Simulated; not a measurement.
# GaH2O2F (SMILES [OH][Ga]([OH])[F]): HF/STO-3G

What is the vertical singlet–triplet gap of GaH2O2F at HF/STO-3G? 

The results are computed with an electronic-structure code.

62 further runs of the same task are left out: 62 set aside as unsound or not needed.

**1. The system as given**

GaH2O2F: 6 atoms, total charge 0, spin state singlet. SMILES: `[OH][Ga]([OH])[F]`. The shape is that of a PBE0-D4/def2-TZVP optimisation. This is one conformer, not always the lowest.

Bond lengths: O1–Ga2 1.769 Å, Ga2–O3 1.762 Å, Ga2–F4 1.743 Å, O1–H5 0.960 Å, O3–H6 0.960 Å. Angles: O1–Ga2–O3 123.2°, O1–Ga2–F4 118.9°, O3–Ga2–F4 117.8°, Ga2–O1–H5 113.2°, Ga2–O3–H6 112.9°.

**2. The energy at HF/STO-3G**

molecule.yaml reads:

```yaml
crystal:
  periodic: [false, false, false]
  atoms:
    - symbol: O
      position_ang: [-0.297200, 1.351000, -0.574800]
    - symbol: Ga
      position_ang: [-0.068200, -0.342400, -0.117600]
    - symbol: O
      position_ang: [0.794400, -0.842300, 1.335300]
    - symbol: F
      position_ang: [-0.722600, -1.588800, -1.144800]
    - symbol: H
      position_ang: [-0.788800, 1.459000, -1.392800]
    - symbol: H
      position_ang: [1.124200, -0.100400, 1.848500]
basis:
  gaussian:
    orbitals: STO-3G
total_charge: 0
hamiltonian:
  xc: hf
accuracy: high
output:
  orbitals: {seedname: orbitals}
```

The run is started by

```
$ dft run molecule.yaml --threads 1 --pin off --max-ram 3480MiB --events-out events.jsonl --progress --plain --runs-dir runs
```

Log:

```text
Warning: RAYON_NUM_THREADS=1 ignored (pool sized by the plan → 1); use --threads N
Functional definition: HF
  name "HF"
  exchange = exact_x
  correlation = 0
613 factors; integrals over basis functions are off by at most 6.9e-9 eV
mean field evaluation 1: about -58440.3727 eV, gradient 3.1e1 eV
mean field evaluation 2: about -58440.4855 eV, gradient 3.1e1 eV
mean field evaluation 4: about -58444.3439 eV, gradient 1.9e0 eV
mean field evaluation 8: about -58444.3706 eV, gradient 2.5e-2 eV
mean field -58444.36650769 eV, -2147.7908541432 hartree, gradient 2.7e-8 eV, S^2 0.000000; 0 other end points of the search recorded, 0 dependent functions left out
reference -58444.36650769 eV, -2147.7908541432 hartree; 29, 29 occupied and 6, 6 virtual orbitals, 613 factors
Total energy: -58444.36650769 eV, -2147.7908541432 hartree
```

Wall time 0.4 s (1 thread of Arm Neoverse V2, shared host).

**3. The triplet**

molecule.yaml reads:

```yaml
basis:
  gaussian:
    orbitals: STO-3G
crystal:
  periodic: [false, false, false]
  atoms:
    - {symbol: O, position_ang: [-0.297200, 1.351000, -0.574800]}
    - {symbol: Ga, position_ang: [-0.068200, -0.342400, -0.117600]}
    - {symbol: O, position_ang: [0.794400, -0.842300, 1.335300]}
    - {symbol: F, position_ang: [-0.722600, -1.588800, -1.144800]}
    - {symbol: H, position_ang: [-0.788800, 1.459000, -1.392800]}
    - {symbol: H, position_ang: [1.124200, -0.100400, 1.848500]}
magnetization:
  spin_polarized: true
  initial_magnetization: 2
hamiltonian:
  xc: hf
accuracy: high
output: {orbitals: {seedname: orbitals}}
```

The run is started by

```
$ dft run molecule.yaml --threads 1 --pin off --max-ram 3480MiB --events-out events.jsonl --progress --plain --runs-dir runs
```

Log, shortened:

```text
Warning: RAYON_NUM_THREADS=1 ignored (pool sized by the plan → 1); use --threads N
Functional definition: HF
  name "HF"
[...]
613 factors; integrals over basis functions are off by at most 6.9e-9 eV
[...]
mean field -58443.88212808 eV, -2147.7730535208 hartree, gradient 4.9e-8 eV, S^2 2.030808; 6 other end points of the search recorded, 0 dependent functions left out
reference -58443.88212808 eV, -2147.7730535208 hartree; 30, 28 occupied and 5, 7 virtual orbitals, 613 factors
Total energy: -58443.88212808 eV, -2147.7730535208 hartree
```

Wall time 3.9 s (1 thread of Arm Neoverse V2, shared host); peak memory 0.1 GiB.

**4. Summary of results**

At HF/STO-3G:

```
                                        quantity           value
                           singlet: total energy  -2147.79085 Eh
                            singlet: HOMO energy        -7.96 eV
                            singlet: LUMO energy         6.55 eV
                          singlet: HOMO–LUMO gap        14.52 eV
                           triplet: total energy  -2147.77305 Eh
     triplet: HOMO energy (highest over α and β)        -3.80 eV
      triplet: LUMO energy (lowest over α and β)         5.78 eV
                                   triplet: ⟨S²⟩           2.031
vertical energy of the triplet above the singlet        0.484 eV
```

What this shows: At this shape the triplet lies 0.48 eV (11.2 kcal/mol) above the singlet. In a minimal basis such a difference can be off by several eV, whatever the method.
